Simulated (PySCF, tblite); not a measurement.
# FeO₄− (doublet): changes of charge, part 2 of 3

tblite 0.8.0 and PySCF 2.14.0. Atoms count from 0. The steps go on from the part before.

### 13 Single point (FeO₄ (-2)): B3LYP-D3(BJ)/ma-def2-SVP

Geometry: PBE0-D3(BJ)/ma-def2-SVP.

What the job is given:

```
{"job": {"kind": "sp", "xc": "B3LYP", "basis": "ma-def2-SVP", "d3": "d3bj", "grid": 2}, "charge": -2, "multiplicity": 1}
Fe     0.005767     0.002884    -0.012915
O      0.018306    -0.006887     1.632929
O      1.544997     0.019372    -0.590688
O     -0.754718     1.349442    -0.575129
O     -0.779397    -1.352527    -0.519224
```

Log:

```text
coarse grid: 28176 points
cycle   1  E = -1553.2195180175  dE =  9.761e+00  |g| = 5.487e+00  |ddm| = 6.563e+00
cycle   2  E = -1526.2240036231  dE =  2.700e+01  |g| = 1.040e+01  |ddm| = 2.096e+02
cycle   3  E = -1550.2255887687  dE = -2.400e+01  |g| = 6.649e+00  |ddm| = 1.973e+02
cycle   4  E = -1551.5944650188  dE = -1.369e+00  |g| = 6.546e+00  |ddm| = 2.094e+01
cycle   5  E = -1560.7186679518  dE = -9.124e+00  |g| = 4.156e+00  |ddm| = 2.113e+01
cycle   6  E = -1563.1647120404  dE = -2.446e+00  |g| = 2.403e+00  |ddm| = 1.915e+00
cycle   7  E = -1561.9849296103  dE =  1.180e+00  |g| = 3.573e+00  |ddm| = 2.416e+00
cycle   8  E = -1563.3949502679  dE = -1.410e+00  |g| = 2.222e+00  |ddm| = 2.050e+00
cycle   9  E = -1562.5119141928  dE =  8.830e-01  |g| = 3.283e+00  |ddm| = 1.039e+00
cycle  10  E = -1557.0564505650  dE =  5.455e+00  |g| = 5.022e+00  |ddm| = 3.445e+01
cycle  11  E = -1561.8318710978  dE = -4.775e+00  |g| = 3.920e+00  |ddm| = 3.430e+01
...
cycle  48  E = -1564.0987799956  dE =  1.141e-05  |g| = 1.052e-03  |ddm| = 1.844e-01
cycle  49  E = -1564.0987695039  dE =  1.049e-05  |g| = 1.890e-03  |ddm| = 1.308e-01
cycle  50  E = -1564.0987716528  dE = -2.149e-06  |g| = 1.608e-03  |ddm| = 1.009e-01
cycle  51  E = -1564.0987683608  dE =  3.292e-06  |g| = 7.620e-04  |ddm| = 1.286e-01
cycle  52  E = -1564.0987680129  dE =  3.479e-07  |g| = 1.615e-03  |ddm| = 9.159e-02
cycle  53  E = -1564.0987681290  dE = -1.161e-07  |g| = 6.480e-04  |ddm| = 3.683e-02
cycle  54  E = -1564.0987681809  dE = -5.188e-08  |g| = 2.948e-04  |ddm| = 1.138e-02
cycle  55  E = -1564.0987681368  dE =  4.412e-08  |g| = 3.461e-04  |ddm| = 7.588e-03
cycle  56  E = -1564.0987681529  dE = -1.613e-08  |g| = 2.856e-05  |ddm| = 1.174e-02
cycle  57  E = -1564.0987681532  dE = -3.590e-10  |g| = 1.093e-05  |ddm| = 1.342e-03
converged SCF energy = -1564.0987681532
```

Run time: 8.8 s. Hardware: 1 thread of Arm Neoverse V1, shared host.

### 14 Single point (FeO₄ (-2)): B3LYP-D3(BJ)/ma-def2-SVP in acetonitrile

Geometry: PBE0-D3(BJ)/ma-def2-SVP.

What the job is given:

```
{"job": {"kind": "sp", "xc": "B3LYP", "basis": "ma-def2-SVP", "d3": "d3bj", "grid": 2, "solvent": "acetonitrile"}, "charge": -2, "multiplicity": 1}
Fe     0.005767     0.002884    -0.012915
O      0.018306    -0.006887     1.632929
O      1.544997     0.019372    -0.590688
O     -0.754718     1.349442    -0.575129
O     -0.779397    -1.352527    -0.519224
```

Log:

```text
final grid: 58088 points
cycle   1  E = -1564.4407891941  dE = -1.400e-02  |g| = 1.485e-01  |ddm| = 2.794e+00
cycle   2  E = -1564.3156062421  dE =  1.252e-01  |g| = 9.319e-01  |ddm| = 8.119e-01
cycle   3  E = -1564.4437061379  dE = -1.281e-01  |g| = 7.386e-02  |ddm| = 6.049e-01
cycle   4  E = -1564.4447066290  dE = -1.000e-03  |g| = 6.332e-03  |ddm| = 6.493e-02
cycle   5  E = -1564.4447039258  dE =  2.703e-06  |g| = 6.899e-03  |ddm| = 1.038e-02
cycle   6  E = -1564.4447118070  dE = -7.881e-06  |g| = 2.997e-03  |ddm| = 5.896e-03
cycle   7  E = -1564.4447133473  dE = -1.540e-06  |g| = 7.313e-04  |ddm| = 2.654e-03
cycle   8  E = -1564.4447134330  dE = -8.576e-08  |g| = 3.527e-04  |ddm| = 7.285e-04
cycle   9  E = -1564.4447134599  dE = -2.684e-08  |g| = 6.140e-05  |ddm| = 3.337e-04
cycle  10  E = -1564.4447134605  dE = -6.703e-10  |g| = 1.208e-05  |ddm| = 6.915e-05
converged SCF energy = -1564.4447134605
```

It took 2.5 s on 1 thread of Arm Neoverse V1, shared host.

### 15 Single point (FeO4− (doublet)): B3LYP-D3(BJ)/ma-def2-SVP in tetrahydrofuran

Geometry: PBE0-D3(BJ)/ma-def2-SVP.

What the job is given:

```
{"job": {"kind": "sp", "xc": "B3LYP", "basis": "ma-def2-SVP", "d3": "d3bj", "grid": 2, "solvent": "tetrahydrofuran"}, "charge": -1, "multiplicity": 2}
Fe     0.002622     0.001222    -0.006341
O      0.020214    -0.001648     1.588240
O      1.501839     0.001544    -0.545519
O     -0.751207     1.302881    -0.536243
O     -0.755976    -1.298581    -0.533795
```

Log:

```text
final grid: 58088 points
cycle   1  E = -1562.4670282902  dE =  1.706e+00  |g| = 2.552e+00  |ddm| = 4.115e+00
cycle   2  E = -1552.0262445656  dE =  1.044e+01  |g| = 4.521e+00  |ddm| = 1.011e+01
cycle   3  E = -1562.2077805510  dE = -1.018e+01  |g| = 2.677e+00  |ddm| = 1.002e+01
cycle   4  E = -1562.0815850435  dE =  1.262e-01  |g| = 2.753e+00  |ddm| = 1.788e-01
cycle   5  E = -1555.5088733408  dE =  6.573e+00  |g| = 4.337e+00  |ddm| = 2.297e+00
cycle   6  E = -1560.9988635725  dE = -5.490e+00  |g| = 3.252e+00  |ddm| = 2.467e+00
cycle   7  E = -1561.4382991933  dE = -4.394e-01  |g| = 3.067e+00  |ddm| = 2.200e-01
cycle   8  E = -1561.1978984601  dE =  2.404e-01  |g| = 3.169e+00  |ddm| = 2.151e-01
cycle   9  E = -1561.0558993757  dE =  1.420e-01  |g| = 3.221e+00  |ddm| = 2.209e-01
cycle  10  E = -1559.6162734289  dE =  1.440e+00  |g| = 3.768e+00  |ddm| = 1.619e+00
cycle  11  E = -1553.1245861248  dE =  6.492e+00  |g| = 4.173e+00  |ddm| = 6.475e+00
...
cycle  55  E = -1564.2798510514  dE =  5.485e-07  |g| = 2.640e-04  |ddm| = 4.405e-03
cycle  56  E = -1564.2798532543  dE = -2.203e-06  |g| = 3.056e-04  |ddm| = 1.488e-02
cycle  57  E = -1564.2798533805  dE = -1.262e-07  |g| = 1.931e-04  |ddm| = 8.400e-04
cycle  58  E = -1564.2798538370  dE = -4.565e-07  |g| = 1.110e-04  |ddm| = 4.260e-03
cycle  59  E = -1564.2798539916  dE = -1.546e-07  |g| = 1.478e-04  |ddm| = 1.775e-03
cycle  60  E = -1564.2798542351  dE = -2.435e-07  |g| = 1.129e-04  |ddm| = 3.629e-03
cycle  61  E = -1564.2798543729  dE = -1.378e-07  |g| = 4.960e-05  |ddm| = 2.654e-03
cycle  62  E = -1564.2798544522  dE = -7.932e-08  |g| = 4.574e-05  |ddm| = 2.281e-03
cycle  63  E = -1564.2798544797  dE = -2.753e-08  |g| = 3.785e-05  |ddm| = 1.084e-03
cycle  64  E = -1564.2798544855  dE = -5.767e-09  |g| = 3.521e-05  |ddm| = 2.920e-04
converged SCF energy = -1564.2798544855
```

Run time: 23 s. Hardware: 1 thread of Arm Neoverse V1, shared host.

### 16 Single point (FeO₄ (-2)): B3LYP-D3(BJ)/ma-def2-SVP in tetrahydrofuran

Geometry: PBE0-D3(BJ)/ma-def2-SVP.

What the job is given:

```
{"job": {"kind": "sp", "xc": "B3LYP", "basis": "ma-def2-SVP", "d3": "d3bj", "grid": 2, "solvent": "tetrahydrofuran"}, "charge": -2, "multiplicity": 1}
Fe     0.005767     0.002884    -0.012915
O      0.018306    -0.006887     1.632929
O      1.544997     0.019372    -0.590688
O     -0.754718     1.349442    -0.575129
O     -0.779397    -1.352527    -0.519224
```

Log:

```text
final grid: 58088 points
cycle   1  E = -1564.4032423435  dE = -1.226e-02  |g| = 1.400e-01  |ddm| = 2.770e+00
cycle   2  E = -1564.2916921479  dE =  1.116e-01  |g| = 8.816e-01  |ddm| = 7.786e-01
cycle   3  E = -1564.4058581362  dE = -1.142e-01  |g| = 7.082e-02  |ddm| = 5.714e-01
cycle   4  E = -1564.4067843416  dE = -9.262e-04  |g| = 5.149e-03  |ddm| = 6.312e-02
cycle   5  E = -1564.4067791827  dE =  5.159e-06  |g| = 7.143e-03  |ddm| = 1.108e-02
cycle   6  E = -1564.4067882988  dE = -9.116e-06  |g| = 2.675e-03  |ddm| = 6.049e-03
cycle   7  E = -1564.4067895898  dE = -1.291e-06  |g| = 4.624e-04  |ddm| = 2.525e-03
cycle   8  E = -1564.4067895911  dE = -1.334e-09  |g| = 4.635e-04  |ddm| = 6.403e-04
cycle   9  E = -1564.4067896373  dE = -4.615e-08  |g| = 6.171e-05  |ddm| = 3.858e-04
cycle  10  E = -1564.4067896383  dE = -1.009e-09  |g| = 1.410e-05  |ddm| = 1.106e-04
converged SCF energy = -1564.4067896383
```

Run time: 2.5 s. Hardware: 1 thread of Arm Neoverse V1, shared host.

### 17 Single point (FeO4 (-2) (triplet)): B3LYP-D3(BJ)/ma-def2-SVP

Geometry: PBE0-D3(BJ)/ma-def2-SVP, that of another charge or spin state.

What the job is given:

```
{"job": {"kind": "sp", "xc": "B3LYP", "basis": "ma-def2-SVP", "d3": "d3bj", "grid": 2}, "charge": -2, "multiplicity": 3}
Fe     0.002622     0.001222    -0.006341
O      0.020214    -0.001648     1.588240
O      1.501839     0.001544    -0.545519
O     -0.751207     1.302881    -0.536243
O     -0.755976    -1.298581    -0.533795
```

Log:

```text
coarse grid: 28176 points
cycle   1  E = -1553.5528219865  dE =  9.614e+00  |g| = 3.936e+00  |ddm| = 9.533e+00
cycle   2  E = -1528.2143592194  dE =  2.534e+01  |g| = 7.469e+00  |ddm| = 1.756e+02
cycle   3  E = -1551.1791222485  dE = -2.296e+01  |g| = 4.762e+00  |ddm| = 1.676e+02
cycle   4  E = -1552.0007856436  dE = -8.217e-01  |g| = 4.699e+00  |ddm| = 1.821e+01
cycle   5  E = -1560.1666154449  dE = -8.166e+00  |g| = 3.201e+00  |ddm| = 1.902e+01
cycle   6  E = -1562.2415839471  dE = -2.075e+00  |g| = 2.357e+00  |ddm| = 1.943e+00
cycle   7  E = -1559.8143320170  dE =  2.427e+00  |g| = 3.407e+00  |ddm| = 2.287e+00
cycle   8  E = -1563.2431481645  dE = -3.429e+00  |g| = 1.717e+00  |ddm| = 1.655e+00
cycle   9  E = -1559.7877423526  dE =  3.455e+00  |g| = 3.356e+00  |ddm| = 1.625e+01
cycle  10  E = -1555.5514651449  dE =  4.236e+00  |g| = 3.690e+00  |ddm| = 4.200e+01
cycle  11  E = -1560.7076420835  dE = -5.156e+00  |g| = 3.313e+00  |ddm| = 5.322e+01
cycle  12  E = -1562.7755686010  dE = -2.068e+00  |g| = 2.167e+00  |ddm| = 1.343e+00
cycle  13  E = -1562.4720912961  dE =  3.035e-01  |g| = 2.396e+00  |ddm| = 2.301e-01
cycle  14  E = -1562.2009142758  dE =  2.712e-01  |g| = 2.565e+00  |ddm| = 5.262e-01
cycle  15  E = -1561.1555227298  dE =  1.045e+00  |g| = 3.141e+00  |ddm| = 6.567e-01
cycle  16  E = -1560.1731099226  dE =  9.824e-01  |g| = 3.531e+00  |ddm| = 6.227e-01
cycle  17  E = -1561.6477460448  dE = -1.475e+00  |g| = 2.896e+00  |ddm| = 1.048e+00
cycle  18  E = -1561.6180656657  dE =  2.968e-02  |g| = 2.922e+00  |ddm| = 5.040e-01
cycle  19  E = -1563.1132955738  dE = -1.495e+00  |g| = 1.249e+00  |ddm| = 2.537e+01
cycle  20  E = -1563.8476097346  dE = -7.343e-01  |g| = 8.133e-01  |ddm| = 2.580e+01
cycle  21  E = -1564.0999425706  dE = -2.523e-01  |g| = 2.219e-01  |ddm| = 5.062e-01
cycle  22  E = -1564.1201478192  dE = -2.021e-02  |g| = 1.396e-01  |ddm| = 3.710e-01
cycle  23  E = -1564.1288521911  dE = -8.704e-03  |g| = 3.315e-02  |ddm| = 1.187e-01
cycle  24  E = -1564.1292299877  dE = -3.778e-04  |g| = 2.585e-02  |ddm| = 5.569e-02
cycle  25  E = -1564.1295534997  dE = -3.235e-04  |g| = 1.135e-02  |ddm| = 2.946e-02
cycle  26  E = -1564.1296496645  dE = -9.616e-05  |g| = 7.152e-03  |ddm| = 1.802e-02
cycle  27  E = -1564.1296845488  dE = -3.488e-05  |g| = 7.570e-03  |ddm| = 1.273e-02
cycle  28  E = -1564.1297265843  dE = -4.204e-05  |g| = 1.106e-03  |ddm| = 1.857e-02
cycle  29  E = -1564.1297292683  dE = -2.684e-06  |g| = 7.062e-04  |ddm| = 4.690e-03
final grid: 58088 points
cycle  30  E = -1564.1296293360  dE =  2.340e-06  |g| = 2.623e-03  |ddm| = 2.871e-03
cycle  31  E = -1564.1295837110  dE =  4.562e-05  |g| = 1.114e-02  |ddm| = 1.016e-02
cycle  32  E = -1564.1296311882  dE = -4.748e-05  |g| = 1.913e-03  |ddm| = 8.420e-03
cycle  33  E = -1564.1296322437  dE = -1.056e-06  |g| = 1.899e-04  |ddm| = 1.361e-03
cycle  34  E = -1564.1296322707  dE = -2.698e-08  |g| = 8.946e-05  |ddm| = 3.264e-04
cycle  35  E = -1564.1296323023  dE = -3.157e-08  |g| = 4.523e-05  |ddm| = 5.670e-04
cycle  36  E = -1564.1296323034  dE = -1.091e-09  |g| = 6.136e-05  |ddm| = 1.491e-04
converged SCF energy = -1564.1296323034
```

Run time: 73 s. Hardware: 1 thread of Arm Neoverse V1, shared host.

### 18 Single point (FeO4 (-2) (triplet)): B3LYP-D3(BJ)/ma-def2-SVP in acetonitrile

Geometry: PBE0-D3(BJ)/ma-def2-SVP, that of another charge or spin state.

What the job is given:

```
{"job": {"kind": "sp", "xc": "B3LYP", "basis": "ma-def2-SVP", "d3": "d3bj", "grid": 2, "solvent": "acetonitrile"}, "charge": -2, "multiplicity": 3}
Fe     0.002622     0.001222    -0.006341
O      0.020214    -0.001648     1.588240
O      1.501839     0.001544    -0.545519
O     -0.751207     1.302881    -0.536243
O     -0.755976    -1.298581    -0.533795
```

Log:

```text
coarse grid: 28176 points
cycle   1  E = -1553.8311356020  dE =  9.335e+00  |g| = 3.908e+00  |ddm| = 9.664e+00
cycle   2  E = -1530.9523447227  dE =  2.288e+01  |g| = 7.049e+00  |ddm| = 1.643e+02
cycle   3  E = -1553.1609706408  dE = -2.221e+01  |g| = 4.651e+00  |ddm| = 1.579e+02
cycle   4  E = -1556.6823280799  dE = -3.521e+00  |g| = 4.261e+00  |ddm| = 6.832e+00
cycle   5  E = -1561.1400893845  dE = -4.458e+00  |g| = 2.988e+00  |ddm| = 3.394e+00
cycle   6  E = -1561.1587989788  dE = -1.871e-02  |g| = 2.992e+00  |ddm| = 2.143e+00
cycle   7  E = -1564.0697039295  dE = -2.911e+00  |g| = 1.180e+00  |ddm| = 1.785e+00
cycle   8  E = -1564.0775799994  dE = -7.876e-03  |g| = 1.186e+00  |ddm| = 5.398e-01
cycle   9  E = -1563.9052502033  dE =  1.723e-01  |g| = 1.437e+00  |ddm| = 3.403e-01
cycle  10  E = -1564.0882142899  dE = -1.830e-01  |g| = 1.103e+00  |ddm| = 1.694e+00
cycle  11  E = -1564.4173121180  dE = -3.291e-01  |g| = 3.829e-01  |ddm| = 8.403e-01
cycle  12  E = -1564.4654852795  dE = -4.817e-02  |g| = 1.973e-01  |ddm| = 3.303e-01
cycle  13  E = -1564.4777011620  dE = -1.222e-02  |g| = 3.942e-02  |ddm| = 1.119e-01
cycle  14  E = -1564.4787920481  dE = -1.091e-03  |g| = 1.324e-02  |ddm| = 5.870e-02
cycle  15  E = -1564.4790862584  dE = -2.942e-04  |g| = 1.005e-02  |ddm| = 3.629e-02
cycle  16  E = -1564.4792385169  dE = -1.523e-04  |g| = 3.309e-03  |ddm| = 3.583e-02
cycle  17  E = -1564.4792579102  dE = -1.939e-05  |g| = 1.910e-03  |ddm| = 1.325e-02
cycle  18  E = -1564.4792602549  dE = -2.345e-06  |g| = 1.346e-03  |ddm| = 2.973e-03
final grid: 58088 points
cycle  19  E = -1564.4791528669  dE =  1.003e-05  |g| = 5.966e-03  |ddm| = 5.236e-03
cycle  20  E = -1564.4788382888  dE =  3.146e-04  |g| = 3.325e-02  |ddm| = 2.713e-02
cycle  21  E = -1564.4791573181  dE = -3.190e-04  |g| = 4.424e-03  |ddm| = 2.393e-02
cycle  22  E = -1564.4791644939  dE = -7.176e-06  |g| = 1.604e-04  |ddm| = 3.063e-03
cycle  23  E = -1564.4791646066  dE = -1.127e-07  |g| = 9.863e-05  |ddm| = 1.056e-03
cycle  24  E = -1564.4791646136  dE = -7.018e-09  |g| = 6.122e-05  |ddm| = 2.075e-04
converged SCF energy = -1564.4791646136
```

Wall time 7.7 s (1 thread of Arm Neoverse V1, shared host).

### 19 Relaxing the molecule with GFN2-xTB

This step treats FeO₄ (-2) (triplet).

What the job is given:

```
{"job": {"kind": "relax", "xc": "GFN2-xTB", "basis": "xTB"}, "charge": -2, "multiplicity": 3}
Fe     0.018900    -0.004900    -0.011600
O      0.009500     0.007000     1.565200
O      1.519300    -0.006100    -0.542300
O     -0.753700     1.317500    -0.556800
O     -0.759200    -1.302400    -0.522500
```

Log:

```text
step      E/eV     max force
  0    -533.58124    1.665
  1    -533.64755    0.726
  2    -533.66938    0.130
  3    -533.67035    0.080
  4    -533.67056    0.051
  5    -533.67080    0.051
  6    -533.67101    0.064
  7    -533.67119    0.046
  8    -533.67125    0.019
  9    -533.67126    0.004
```

The steps of the relaxation:

```csv
step,energy from step 0 (eV),largest force (eV/Å)
0,0.0000,1.6651
1,-0.0663,0.7261
2,-0.0881,0.1298
3,-0.0891,0.0801
4,-0.0893,0.0508
5,-0.0896,0.0512
6,-0.0898,0.0645
7,-0.0900,0.0463
8,-0.0900,0.0191
9,-0.0900,0.0037
```

Distances of close pairs at the start and the end, largest changes first:

| bond | before (Å) | after (Å) | change (Å) |
| --- | --- | --- | --- |
| Fe0–O1 | 1.577 | 1.633 | +0.056 |
| Fe0–O2 | 1.591 | 1.633 | +0.042 |
| Fe0–O4 | 1.597 | 1.633 | +0.036 |
| Fe0–O3 | 1.626 | 1.633 | +0.007 |

The end geometry stands in the next job.

### 20 Vibrational analysis with GFN2-xTB

What the job is given:

```
{"job": {"kind": "ir", "xc": "GFN2-xTB", "basis": "xTB"}, "charge": -2, "multiplicity": 3}
Fe     0.006943     0.002186    -0.013462
O      0.010725     0.014614     1.619391
O      1.545172    -0.008219    -0.561561
O     -0.758688     1.334611    -0.566265
O     -0.769417    -1.332069    -0.546131
```

Log:

```text
mode    cm-1     km/mol
  1     238.8    117.20
  2     238.8    117.22
  3     238.8    116.98
  4     290.8      0.00
  5     290.9      0.00
  6     642.3    427.16
  7     642.5    427.33
  8     642.6    426.98
  9     683.4      0.00
ZPE 23.381  H(298)-E 40.922  G(298)-E -50.282 kJ/mol  S 305.90 J/(mol K)
```

Which atoms move in the most intense modes:

```
cm⁻¹  km/mol                                atoms
 239   117.2  Fe0 31 %, O2 24 %, O1 20 %, O4 20 %
 239   117.2  Fe0 31 %, O3 24 %, O2 19 %, O4 18 %
 239   117.0  Fe0 31 %, O1 24 %, O3 23 %, O4 14 %
 642   427.2           O3 53 %, Fe0 22 %, O4 20 %
 642   427.3           O2 44 %, O4 31 %, Fe0 22 %
 643   427.0           O1 57 %, Fe0 22 %, O2 11 %
```

### 21 Relaxing the molecule at PBE0-D3(BJ)/ma-def2-SVP

This step treats FeO₄ (-2) (triplet).

What the job is given:

```
{"job": {"xc": "PBE0", "basis": "ma-def2-SVP", "d3": "d3bj", "grid": 1, "kind": "geom"}, "charge": -2, "multiplicity": 3}
Fe     0.006943     0.002186    -0.013462
O      0.010725     0.014614     1.619391
O      1.545172    -0.008219    -0.561561
O     -0.758688     1.334611    -0.566265
O     -0.769417    -1.332069    -0.546131
```

Log:

```text
step   0  E = -1563.53183079  max force = 0.010010
step   1  E = -1563.53225007  max force = 0.003937
step   2  E = -1563.53232430  max force = 0.000232
step   3  E = -1563.53232351  max force = 0.000255
optimisation converged
```

Wall time 74 s (1 thread of Arm Neoverse V1, shared host).

The steps of the relaxation:

```
step  energy from step 0 (eV)  largest force component (eV/Å)
   0                   0.0000                          0.5147
   1                  -0.0114                          0.2024
   2                  -0.0134                          0.0119
   3                  -0.0134                          0.0131
```

Distances of close pairs at the start and the end, largest changes first:

```csv
bond,before (Å),after (Å),change (Å)
Fe0–O4,1.633,1.646,+0.013
Fe0–O1,1.633,1.646,+0.013
Fe0–O3,1.633,1.646,+0.013
Fe0–O2,1.633,1.645,+0.012
```

The final coordinates are the input of the step that follows.

```csv
at the end point,value
point group (found at 0.08 Å tolerance),Td
"rotational constants (GHz, main isotopes)","4.378, 4.377, 4.367"
⟨S²⟩,2.064
```

### 22 Single point (FeO4− (doublet)): B3LYP-D3(BJ)/ma-def2-SVP

Geometry: PBE0-D3(BJ)/ma-def2-SVP, that of another charge or spin state.

What the job is given:

```
{"job": {"kind": "sp", "xc": "B3LYP", "basis": "ma-def2-SVP", "d3": "d3bj", "grid": 2}, "charge": -1, "multiplicity": 2}
Fe     0.005417     0.002192    -0.013530
O      0.039373     0.011117     1.632180
O      1.546289     0.000251    -0.589569
O     -0.779968     1.343487    -0.555959
O     -0.778205    -1.346012    -0.541394
```

Log:

```text
coarse grid: 28176 points
cycle   1  E = -1553.3084308995  dE =  9.671e+00  |g| = 3.879e+00  |ddm| = 4.251e+00
cycle   2  E = -1525.8863783758  dE =  2.742e+01  |g| = 7.382e+00  |ddm| = 1.471e+02
cycle   3  E = -1550.0013273491  dE = -2.411e+01  |g| = 4.802e+00  |ddm| = 1.382e+02
cycle   4  E = -1551.7714848506  dE = -1.770e+00  |g| = 4.695e+00  |ddm| = 8.016e+00
cycle   5  E = -1562.0556933075  dE = -1.028e+01  |g| = 2.285e+00  |ddm| = 4.540e+00
cycle   6  E = -1559.7405890792  dE =  2.315e+00  |g| = 3.335e+00  |ddm| = 2.248e+00
cycle   7  E = -1563.2100574905  dE = -3.469e+00  |g| = 1.783e+00  |ddm| = 2.057e+00
cycle   8  E = -1561.6609612808  dE =  1.549e+00  |g| = 2.805e+00  |ddm| = 1.069e+00
cycle   9  E = -1560.3725235890  dE =  1.288e+00  |g| = 3.254e+00  |ddm| = 5.713e-01
cycle  10  E = -1558.0078207503  dE =  2.365e+00  |g| = 3.535e+00  |ddm| = 9.624e+00
cycle  11  E = -1561.4203762506  dE = -3.413e+00  |g| = 3.044e+00  |ddm| = 9.836e+00
...
cycle  47  E = -1564.2028046785  dE = -1.108e-07  |g| = 1.512e-04  |ddm| = 1.190e-03
cycle  48  E = -1564.2028047539  dE = -7.544e-08  |g| = 1.067e-04  |ddm| = 1.007e-03
cycle  49  E = -1564.2028047735  dE = -1.953e-08  |g| = 9.078e-05  |ddm| = 2.521e-04
cycle  50  E = -1564.2028048613  dE = -8.782e-08  |g| = 1.098e-04  |ddm| = 1.336e-03
cycle  51  E = -1564.2028048896  dE = -2.829e-08  |g| = 9.803e-05  |ddm| = 5.707e-04
cycle  52  E = -1564.2028049424  dE = -5.277e-08  |g| = 5.122e-05  |ddm| = 1.251e-03
cycle  53  E = -1564.2028049756  dE = -3.322e-08  |g| = 5.110e-05  |ddm| = 9.209e-04
cycle  54  E = -1564.2028049857  dE = -1.009e-08  |g| = 4.333e-05  |ddm| = 3.858e-04
cycle  55  E = -1564.2028050019  dE = -1.620e-08  |g| = 4.016e-05  |ddm| = 7.267e-04
cycle  56  E = -1564.2028050100  dE = -8.157e-09  |g| = 3.256e-05  |ddm| = 5.860e-04
converged SCF energy = -1564.2028050100
```

Wall time 1.7 min (1 thread of Arm Neoverse V1, shared host).

[end of part 2 of 3]
